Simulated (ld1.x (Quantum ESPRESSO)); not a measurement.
# A PAW potential for Mn, from input to tests

Aim: build the potential from the settings below, then test how well it stands in for the atom: other configurations, scattering, ghost states and the plane-wave cutoff that it needs.

Method: ld1.x (Quantum ESPRESSO) 7.5, PBEsol, scalar-relativistic.

## Step 1: The atom and the settings

The settings as typed:

- element: manganese (Mn, Z = 25)
- type: PAW
- frozen core: [Ne]
- valence charge: 15
- reference configuration: 3s2 3p6 3d5 4s2 4p0
- partial waves: 3s (bound): rcut 1.15, rcutus 1.60 bohr; 4s (bound): rcut 1.15, rcutus 1.60 bohr; 3p (bound): rcut 1.25, rcutus 1.45 bohr; 4p (bound, empty): rcut 1.25, rcutus 1.45 bohr; 3d (bound): rcut 0.90, rcutus 1.00 bohr; 3d channel at 4.85 Ry: rcut 0.90, rcutus 1.00 bohr; 4f channel at 0.1 Ry: rcut 1.30, rcutus 1.55 bohr; 4f channel at 1.8 Ry: rcut 1.30, rcutus 1.55 bohr
- local potential: all-electron potential smoothed inside 0.75 bohr (lloc = -1)
- core correction: Bessel-smoothed model core inside 0.75 bohr
- augmentation charge: BESSEL, radius 0.70 bohr

The nodes and maxima of the atom's own shells, from an earlier all-electron run, set the scale for the radii.

All-electron outer shells of the reference configuration (PBEsol, scalar-relativistic, ld1.x):

```csv
shell,level (eV),outermost node (bohr),outermost maximum (bohr)
2s,-743.11,0.08,0.23
2p,-629.76,–,0.19
3s,-85.64,0.34,0.74
3p,-54.48,0.31,0.75
3d,-6.79,–,0.76
4s,-5.12,1.05,2.51
4p,-1.35,1.16,3.38
```

## Step 2: Generation

Mn.in

```
 &input
   title='Mn', zed=25., rel=1, dft='PBESOL', iswitch=3,
   config='[Ar] 3d5 4s2 4p0 4f-2',
   nld=4, rlderiv=1.75, eminld=-8.0, emaxld=5.0, deld=0.04
 /
 &inputp
   pseudotype=3, lpaw=.true., tm=.true., lloc=-1, rcloc=0.75,
   nlcc=.true., new_core_ps=.true., rcore=0.75,
   which_augfun='BESSEL', rmatch_augfun=0.70,
   file_pseudopw='Mn.UPF', file_wfcaegen='ae.wfc', file_wfcncgen='nc.wfc', file_beta='beta', file_chi='chi', file_wfcusgen='us.wfc'
 /
8
3S  1  0   2.00   0.00  1.15  1.60  0.0
4S  2  0   2.00   0.00  1.15  1.60  0.0
3P  2  1   6.00   0.00  1.25  1.45  0.0
4P  3  1   0.00   0.00  1.25  1.45  0.0
3D  3  2   5.00   0.00  0.90  1.00  0.0
3D  3  2   0.00   4.85  0.90  1.00  0.0
4F  4  3  -2.00   0.10  1.30  1.55  0.0
4F  4  3  -2.00   1.80  1.30  1.55  0.0
 &test
   configts(1)='3s2 3p6 3d5 4s2 4p0'
 /
```

Launch:

```
$ ld1.x < Mn.in > Mn.out
```

What the program wrote to Mn.out (without the banner and most projector matrices):

```text
     Program LD1 v.7.5
     --------------------------- All-electron run ----------------------------

     Mn
     scalar relativistic calculation

     atomic number is 25.00
     dft =PBESOL   lsd =0 sic =0 latt =0  beta=0.20 tr2=1.0E-14
     Exchange-correlation= PBESOL
                           (   1   4  10   8   0   0   0)
     mesh =1187 r(mesh) = 100.09544 a.u. xmin = -7.00 dx = 0.01250
     1 Ry =  13.60569312 eV, c = 137.03599908

     n l     nl                  e(Ry)          e(Ha)          e(eV)
     1 0     1S 1( 2.00)      -472.0547      -236.0274     -6422.6318
     2 0     2S 1( 2.00)       -54.6174       -27.3087      -743.1073
     2 1     2P 1( 6.00)       -46.2864       -23.1432      -629.7589
     3 0     3S 1( 2.00)        -6.2947        -3.1474       -85.6441
     3 1     3P 1( 6.00)        -4.0044        -2.0022       -54.4824
     3 2     3D 1( 5.00)        -0.4993        -0.2497        -6.7940
     4 0     4S 1( 2.00)        -0.3766        -0.1883        -5.1246
     4 1     4P 1( 0.00)        -0.0990        -0.0495        -1.3473

     final scf error:  8.7E-15 reached in  28 iterations

     Etot =   -2314.330920 Ry,   -1157.165460 Ha,  -31488.076280 eV

     Ekin =    2339.588539 Ry,    1169.794269 Ha,   31831.723693 eV
     Encl =   -5527.166570 Ry,   -2763.583285 Ha,  -75200.932189 eV
     Eh   =     974.781424 Ry,     487.390712 Ha,   13262.576924 eV
     Exc  =    -101.534313 Ry,     -50.767157 Ha,   -1381.444708 eV

     normalization and overlap integrals

     s(1S/1S) =  1.000000  <r> =   0.0609  <r2> =    0.0050  r(max) =   0.0400
     s(2S/2S) =  1.000000  <r> =   0.2797  <r2> =    0.0924  r(max) =   0.2331
     s(2P/2P) =  1.000000  <r> =   0.2473  <r2> =    0.0752  r(max) =   0.1885
     s(3S/3S) =  1.000000  <r> =   0.8522  <r2> =    0.8387  r(max) =   0.7361
     s(3P/3P) =  1.000000  <r> =   0.9048  <r2> =    0.9664  r(max) =   0.7547
     s(3D/3D) =  1.000000  <r> =   1.2237  <r2> =    2.0297  r(max) =   0.7642
     s(4S/4S) =  1.000000  <r> =   3.0808  <r2> =   11.0264  r(max) =   2.5058
     s(4P/4P) =  1.000000  <r> =   4.4782  <r2> =   24.1204  r(max) =   3.3825

     ------------------------ End of All-electron run ------------------------

     --------------------- Generating PAW atomic setup --------------------

      Generating local potential from pseudized AE potential:
      Matching radius rcloc =   0.7500

      Local pseudo, rcloc= 0.745 Estimated cut-off energy=    43.87 Ry

      Computing core charge for nlcc:

       r > 0.75 : true rho core
      Core charge pseudized with two Bessel functions
      Integrated core pseudo-charge :   0.94
      Wfc-us  3S rcutus= 1.618  Estimated cut-off energy=    21.35 Ry
      Wfc-us  4S rcutus= 1.618  Estimated cut-off energy=    44.10 Ry
      Wfc-us  3P rcutus= 1.464  Estimated cut-off energy=    39.20 Ry
      Wfc-us  4P rcutus= 1.464  Estimated cut-off energy=    72.89 Ry
      Wfc-us  3D rcutus= 1.006  Estimated cut-off energy=   111.41 Ry
      Wfc-us  3D rcutus= 1.006  Estimated cut-off energy=   151.31 Ry
      Wfc-us  4F rcutus= 1.539  Estimated cut-off energy=    58.72 Ry
      Wfc-us  4F rcutus= 1.539  Estimated cut-off energy=    60.03 Ry

     Required augmentation: BESSEL   radius:    0.700000
     Suggested rho cutoff for augmentation: 315.32 Ry

     Estimated PAW energy = -283.543089 Ryd

     The PAW screened D coefficients
     8.41016     8.51883     0.00000     0.00000     0.00000     0.00000
     0.00000     0.00000
     8.51883     5.94957     0.00000     0.00000     0.00000     0.00000
     0.00000     0.00000
     0.00000     0.00000     0.33963     1.01934     0.00000     0.00000
     0.00000     0.00000
     0.00000     0.00000     1.01934     0.35659     0.00000     0.00000
     0.00000     0.00000
     0.00000     0.00000     0.00000     0.00000    -0.78753    -0.52687
     0.00000     0.00000
     0.00000     0.00000     0.00000     0.00000    -0.52687    -0.25307
     0.00000     0.00000
     0.00000     0.00000     0.00000     0.00000     0.00000     0.00000
    -0.00447    -0.00774
     0.00000     0.00000     0.00000     0.00000     0.00000     0.00000
    -0.00774    -0.00866

     The PAW descreened D coefficients (US)
    10.56178    -3.92137     0.00000     0.00000     0.00000     0.00000
     0.00000     0.00000
    -3.92137    -4.36232     0.00000     0.00000     0.00000     0.00000
     0.00000     0.00000
     0.00000     0.00000    11.71590    -0.89883     0.00000     0.00000
     0.00000     0.00000
     0.00000     0.00000    -0.89883    -1.17905     0.00000     0.00000
     0.00000     0.00000
     0.00000     0.00000     0.00000     0.00000     3.75178     3.96338
     0.00000     0.00000
     0.00000     0.00000     0.00000     0.00000     3.96338     4.19456
     0.00000     0.00000
     0.00000     0.00000     0.00000     0.00000     0.00000     0.00000
    -0.15759    -0.12588
     0.00000     0.00000     0.00000     0.00000     0.00000     0.00000
    -0.12588    -0.08219

     ------------------- End of pseudopotential generation -------------------

     [... the all-electron block is printed once more ...]


     Computing logarithmic derivative in   1.75487
     Computing logarithmic derivative in   1.75487
     Computing the partial wave expansion
     R is outside the sphere for l=    0 j= 0.00
     R is outside the sphere for l=    0 j= 0.00
     R is outside the sphere for l=    1 j= 0.00
     R is outside the sphere for l=    1 j= 0.00
     R is outside the sphere for l=    2 j= 0.00
     R is outside the sphere for l=    2 j= 0.00
     R is outside the sphere for l=    3 j= 0.00
     R is outside the sphere for l=    3 j= 0.00

     ---------------------- Testing the pseudopotential ----------------------

     Mn
     scalar relativistic calculation

     atomic number is 25.00   valence charge is 15.00
     dft = SLA  PW   PSX  PSC   lsd =0 sic =0 latt =0  beta=0.20 tr2=1.0E-14
     mesh =1187 r(mesh) = 100.09544 xmin = -7.00 dx = 0.01250

     n l     nl             e AE (Ry)        e PS (Ry)    De AE-PS (Ry)
     1 0     3S   1( 2.00)       -6.29472       -6.29469       -0.00004
     2 1     3P   1( 6.00)       -4.00438       -4.00435       -0.00003
     3 2     3D   1( 5.00)       -0.49935       -0.49932       -0.00003
     2 0     4S   1( 2.00)       -0.37665       -0.37664       -0.00001
     3 1     4P   1( 0.00)       -0.09902       -0.09902       -0.00000

     eps = 4.1E-16  iter =  9

     Etot =   -2314.330920 Ry,   -1157.165460 Ha,  -31488.076280 eV
     Etotps =  -283.543066 Ry,    -141.771533 Ha,   -3857.799940 eV

     Ekin =     237.829804 Ry,     118.914902 Ha,    3235.839332 eV
     Encl =    -594.923322 Ry,    -297.461661 Ha,   -8094.344149 eV
     Ehrt =     175.084819 Ry,      87.542410 Ha,    2382.150321 eV
     Ecxc =    -101.534367 Ry,     -50.767184 Ha,   -1381.445443 eV
     (Ecc =      -1.651898 Ry,      -0.825949 Ha,     -22.475220 eV)

     ---------------------- End of pseudopotential test ----------------------
```

Run time: 4.5 s. Hardware: 1 thread of AMD EPYC 7R43, shared host. This counts the later configuration tests of the new file too.

Partial waves on a coarse radial grid (AE all-electron, PS pseudo):

| r (bohr) | 3d AE | 3d PS |
| --- | --- | --- |
| 0.080 | 0.0347 | 0.0047 |
| 0.160 | 0.1604 | 0.0359 |
| 0.240 | 0.3309 | 0.1109 |
| 0.320 | 0.4994 | 0.2322 |
| 0.400 | 0.6415 | 0.3868 |
| 0.480 | 0.7493 | 0.5507 |
| 0.560 | 0.8233 | 0.6970 |
| 0.640 | 0.8670 | 0.8051 |
| 0.720 | 0.8861 | 0.8662 |
| 0.800 | 0.8865 | 0.8848 |
| 0.880 | 0.8732 | 0.8746 |
| 0.960 | 0.8505 | 0.8507 |
| 1.040 | 0.8214 | 0.8214 |
| 1.120 | 0.7884 | 0.7884 |
| 1.200 | 0.7531 | 0.7531 |
| 1.280 | 0.7169 | 0.7169 |
| 1.360 | 0.6805 | 0.6805 |
| 1.440 | 0.6448 | 0.6448 |
| 1.520 | 0.6100 | 0.6100 |
| 1.600 | 0.5764 | 0.5764 |
| 1.680 | 0.5443 | 0.5443 |
| 1.760 | 0.5137 | 0.5137 |
| 1.840 | 0.4847 | 0.4847 |
| 1.920 | 0.4572 | 0.4572 |
| 2.000 | 0.4312 | 0.4312 |
| 2.080 | 0.4067 | 0.4067 |

## Step 3: Testing the new file in other configurations

Mn.test.in

```
 &input
   title='Mn', zed=25., rel=1, dft='PBESOL', iswitch=2,
   config='[Ar] 3d5 4s2 4p0 4f-2'
 /
 &test
   file_pseudo='Mn.UPF', nconf=8,
   configts(1)='3s2 3p6 3d5 4s2 4p0',
   configts(2)='3s2 3p6 3d5 4s1 4p0',
   configts(3)='3s2 3p6 3d5 4s0 4p0',
   configts(4)='3s2 3p6 3d4 4s0 4p0',
   configts(5)='3s2 3p6 3d3 4s0 4p0',
   configts(6)='3s2 3p6 3d6 4s1 4p0',
   configts(7)='3s2 3p6 3d4 4s2 4p0',
   configts(8)='3s2 3p6 3d5 4s0 4p2'
 /
```

Launch:

```
$ ld1.x < Mn.test.in > Mn.test.out
```

Mn.test.out, the pseudopotential blocks, each with the warnings that came before it:

```text
     ---------------------- Testing the pseudopotential ----------------------

     Mn
     scalar relativistic calculation

     atomic number is 25.00   valence charge is 15.00
     dft =SLA  PW   PSX  PSC   lsd =0 sic =0 latt =0  beta=0.20 tr2=1.0E-14
     mesh =1187 r(mesh) = 100.09544 xmin = -7.00 dx = 0.01250

     n l     nl             e AE (Ry)        e PS (Ry)    De AE-PS (Ry)
     1 0     3S   1( 2.00)       -6.29472       -6.29469       -0.00004
     2 1     3P   1( 6.00)       -4.00438       -4.00435       -0.00003
     3 2     3D   1( 5.00)       -0.49935       -0.49932       -0.00003
     2 0     4S   1( 2.00)       -0.37665       -0.37664       -0.00001
     3 1     4P   1( 0.00)       -0.09902       -0.09902       -0.00000

     eps = 6.0E-15  iter =  9

     Etot =   -2314.330920 Ry,   -1157.165460 Ha,  -31488.076280 eV
     Etotps =  -283.543065 Ry,    -141.771533 Ha,   -3857.799933 eV

     Ekin =     237.829805 Ry,     118.914903 Ha,    3235.839344 eV
     Encl =    -594.923322 Ry,    -297.461661 Ha,   -8094.344151 eV
     Ehrt =     175.084819 Ry,      87.542409 Ha,    2382.150316 eV
     Ecxc =    -101.534367 Ry,     -50.767184 Ha,   -1381.445443 eV
     (Ecc =      -1.651898 Ry,      -0.825949 Ha,     -22.475220 eV)

     ---------------------- End of pseudopotential test ----------------------

     ---------------------- Testing the pseudopotential ----------------------

     Mn
     [...]
     n l     nl             e AE (Ry)        e PS (Ry)    De AE-PS (Ry)
     1 0     3S   1( 2.00)       -6.89962       -6.89932       -0.00030
     2 1     3P   1( 6.00)       -4.61021       -4.61009       -0.00012
     3 2     3D   1( 5.00)       -1.09763       -1.09733       -0.00030
     2 0     4S   1( 1.00)       -0.87298       -0.87264       -0.00034
     3 1     4P   1( 0.00)       -0.52585       -0.52565       -0.00020

     eps = 7.0E-15  iter = 13

     Etot =   -2313.711153 Ry,   -1156.855577 Ha,  -31479.643927 eV
     Etotps =  -282.923403 Ry,    -141.461702 Ha,   -3849.369003 eV
     dEtot_ae =       0.619766 Ry
     dEtot_ps =       0.619662 Ry,   Delta E=       0.000105 Ry

     [...]
     ---------------------- End of pseudopotential test ----------------------

     ---------------------- Testing the pseudopotential ----------------------

     Mn
     [...]
     n l     nl             e AE (Ry)        e PS (Ry)    De AE-PS (Ry)
     1 0     3S   1( 2.00)       -7.60106       -7.60187        0.00081
     2 1     3P   1( 6.00)       -5.31193       -5.31285        0.00093
     3 2     3D   1( 5.00)       -1.78459       -1.78505        0.00046
     2 0     4S   1( 0.00)       -1.41309       -1.41354        0.00045
     3 1     4P   1( 0.00)       -1.00490       -1.00476       -0.00014

     eps = 6.9E-15  iter = 11

     Etot =   -2312.571083 Ry,   -1156.285541 Ha,  -31464.132478 eV
     Etotps =  -281.783390 Ry,    -140.891695 Ha,   -3833.858330 eV
     dEtot_ae =       1.759837 Ry
     dEtot_ps =       1.759675 Ry,   Delta E=       0.000162 Ry

     [...]
     ---------------------- End of pseudopotential test ----------------------

     ---------------------- Testing the pseudopotential ----------------------

     Mn
     [...]
     n l     nl             e AE (Ry)        e PS (Ry)    De AE-PS (Ry)
     1 0     3S   1( 2.00)       -8.93365       -8.92964       -0.00401
     2 1     3P   1( 6.00)       -6.62501       -6.62090       -0.00410
     3 2     3D   1( 4.00)       -3.02539       -3.02116       -0.00422
     2 0     4S   1( 0.00)       -2.19616       -2.20194        0.00578  !
     3 1     4P   1( 0.00)       -1.70098       -1.70247        0.00150

     eps = 6.8E-15  iter = 15

     Etot =   -2310.183860 Ry,   -1155.091930 Ha,  -31431.652658 eV
     Etotps =  -279.397364 Ry,    -139.698682 Ha,   -3801.394787 eV
     dEtot_ae =       4.147060 Ry
     dEtot_ps =       4.145702 Ry,   Delta E=       0.001358 Ry

     [...]
     ---------------------- End of pseudopotential test ----------------------

     Warning: n=1, l=0 expected 0 nodes, found 1
     ---------------------- Testing the pseudopotential ----------------------

     Mn
     [...]
     n l     nl             e AE (Ry)        e PS (Ry)    De AE-PS (Ry)
     1 0     3S   1( 2.00)      -10.45346      -10.43212       -0.02134  !
     2 1     3P   1( 6.00)       -8.12105       -8.09501       -0.02605  !
     3 2     3D   1( 3.00)       -4.46030       -4.43484       -0.02546  !
     2 0     4S   1( 0.00)       -3.08143       -3.10541        0.02398  !
     3 1     4P   1( 0.00)       -2.50771       -2.51838        0.01067  !

     eps = 5.3E-15  iter = 26

     Etot =   -2306.455933 Ry,   -1153.227966 Ha,  -31380.931622 eV
     Etotps =  -275.681680 Ry,    -137.840840 Ha,   -3750.840334 eV
     dEtot_ae =       7.874987 Ry
     dEtot_ps =       7.861386 Ry,   Delta E=       0.013602 Ry

     [...]
     ---------------------- End of pseudopotential test ----------------------

     ---------------------- Testing the pseudopotential ----------------------

     Mn
     [...]
     n l     nl             e AE (Ry)        e PS (Ry)    De AE-PS (Ry)
     1 0     3S   1( 2.00)       -5.98125       -5.98219        0.00094
     2 1     3P   1( 6.00)       -3.70130       -3.70218        0.00088
     3 2     3D   1( 6.00)       -0.24924       -0.24964        0.00040
     2 0     4S   1( 1.00)       -0.30431       -0.30410       -0.00021
     3 1     4P   1( 0.00)       -0.06519       -0.06517       -0.00002

     eps = 7.9E-15  iter = 17

     Etot =   -2314.357796 Ry,   -1157.178898 Ha,  -31488.441945 eV
     Etotps =  -283.570333 Ry,    -141.785166 Ha,   -3858.170924 eV
     dEtot_ae =      -0.026876 Ry
     dEtot_ps =      -0.027267 Ry,   Delta E=       0.000391 Ry

     [...]
     ---------------------- End of pseudopotential test ----------------------

     ---------------------- Testing the pseudopotential ----------------------

     Mn
     [...]
     n l     nl             e AE (Ry)        e PS (Ry)    De AE-PS (Ry)
     1 0     3S   1( 2.00)       -7.36313       -7.35391       -0.00923  !
     2 1     3P   1( 6.00)       -5.05764       -5.04793       -0.00971  !
     3 2     3D   1( 4.00)       -1.48828       -1.47983       -0.00846  !
     2 0     4S   1( 2.00)       -0.99860       -0.99803       -0.00057
     3 1     4P   1( 0.00)       -0.61280       -0.61231       -0.00049

     eps = 6.4E-15  iter = 22

     Etot =   -2313.359785 Ry,   -1156.679892 Ha,  -31474.863312 eV
     Etotps =  -282.574959 Ry,    -141.287480 Ha,   -3844.628182 eV
     dEtot_ae =       0.971135 Ry
     dEtot_ps =       0.968106 Ry,   Delta E=       0.003029 Ry

     [...]
     ---------------------- End of pseudopotential test ----------------------

     ---------------------- Testing the pseudopotential ----------------------

     Mn
     [...]
     n l     nl             e AE (Ry)        e PS (Ry)    De AE-PS (Ry)
     1 0     3S   1( 2.00)       -6.51956       -6.52004        0.00048
     2 1     3P   1( 6.00)       -4.22956       -4.23013        0.00058
     3 2     3D   1( 5.00)       -0.71372       -0.71406        0.00034
     2 0     4S   1( 0.00)       -0.50676       -0.50672       -0.00004
     3 1     4P   1( 2.00)       -0.20071       -0.20067       -0.00003

     eps = 9.2E-15  iter = 16

     Etot =   -2313.745804 Ry,   -1156.872902 Ha,  -31480.115368 eV
     Etotps =  -282.958030 Ry,    -141.479015 Ha,   -3849.840122 eV
     dEtot_ae =       0.585116 Ry
     dEtot_ps =       0.585035 Ry,   Delta E=       0.000081 Ry

     [...]
     ---------------------- End of pseudopotential test ----------------------
```

Energies count from the reference configuration 3s2 3p6 3d5 4s2 4p0; the error is all-electron less pseudo. A star marks tests that logged a warning.

```csv
valence configuration,charge,ΔE all-electron (eV),error AE − PS (meV)
3s2 3p6 3d5 4s1 4p0,+1,8.432,+1.4
3s2 3p6 3d5 4s0 4p0,+2,23.944,+2.2
3s2 3p6 3d4 4s0 4p0,+3,56.424,+18
3s2 3p6 3d3 4s0 4p0 *,+4,107.145,+185
3s2 3p6 3d6 4s1 4p0,0,-0.366,+5.3
3s2 3p6 3d4 4s2 4p0,+1,13.213,+41
3s2 3p6 3d5 4s0 4p2,0,7.961,+1.1
```

## Step 4: Logarithmic derivatives

Taken from the files of the generation run. The phase is arctan(r·u′/u) with u = r·R, unwrapped, with energies in Ry. A pole is an energy at which the radial function vanishes at the test radius. The pseudo phase is shifted by a multiple of π to meet the all-electron one at the reference energy. Levels narrower than the energy grid can be missing from the poles. Left out: s, p, f, where the overlap operator is not positive , so their phases aren't trusted. The last column is the largest difference on the grid between −1 and +1 Ry.

| channel | radius (bohr) | reference (Ry) | poles AE | poles PS | window around the reference with phases within 0.05 rad (Ry) | largest difference near zero (rad) |
| --- | --- | --- | --- | --- | --- | --- |
| d | 1.75 | -0.50 | 0.32 | 0.32 | the whole range | 0.000 |

Phases (rad) along the scan:

| E (Ry) | d AE | d PS |
| --- | --- | --- |
| -8.00 | 1.369 | 1.369 |
| -7.52 | 1.363 | 1.363 |
| -7.04 | 1.355 | 1.355 |
| -6.56 | 1.347 | 1.347 |
| -6.08 | 1.338 | 1.338 |
| -5.60 | 1.328 | 1.328 |
| -5.12 | 1.316 | 1.316 |
| -4.64 | 1.301 | 1.301 |
| -4.16 | 1.284 | 1.284 |
| -3.68 | 1.262 | 1.262 |
| -3.20 | 1.234 | 1.234 |
| -2.72 | 1.195 | 1.195 |
| -2.24 | 1.136 | 1.136 |
| -1.76 | 1.032 | 1.032 |
| -1.28 | 0.788 | 0.788 |
| -0.80 | -0.072 | -0.072 |
| -0.32 | -1.185 | -1.185 |
| 0.16 | -1.514 | -1.514 |
| 0.64 | -1.651 | -1.650 |
| 1.12 | -1.735 | -1.735 |
| 1.60 | -1.802 | -1.802 |
| 2.08 | -1.869 | -1.868 |
| 2.56 | -1.943 | -1.943 |
| 3.04 | -2.038 | -2.037 |
| 3.52 | -2.172 | -2.172 |
| 4.00 | -2.382 | -2.382 |
| 4.48 | -2.732 | -2.732 |
| 4.96 | -3.246 | -3.246 |

## Step 5: Cutoff and ghost test in a Bessel basis

A separate test, outside the generator: the pseudo-atom's Hamiltonian at the reference potential is diagonalised in spherical Bessel functions j_l(qr) that vanish at 20 bohr, with q² up to the cutoff.

No cutoffs are read. The overlap operator is not positive in s, p, f (lowest eigenvalue -114.939), so the test is not defined there. The ghost test is not conclusive.

## Step 6: What came out

```
                                                quantity                                                           value
                                                 cutoffs                                                  not determined
                                            bound ghosts                                                  not determined
                            largest test error (AE − PS)  +185 meV, for 3s2 3p6 3d3 4s0 4p0 (this test logged a warning)
largest phase difference near zero energy, channels read                                                       0.000 rad
         lowest eigenvalue of the overlap (Bessel basis)                                                    -114.939 (f)
```

In words: The overlap operator is not positive definite in s, p, f, so a plane-wave run would break down once the basis is large enough. The worst unpolarised test, 3s2 3p6 3d3 4s0 4p0, is off by 185 meV on 107.1 eV; by total energies transferability rates as fair for so large an energy. That test lies far up in energy; among those under 40 eV, nearer to bonding, the largest error is 41 meV. No cutoffs are read. Ghosts could not be judged. Near zero energy the phases of the channels with partial waves that could be evaluated agree within 0.001 rad.
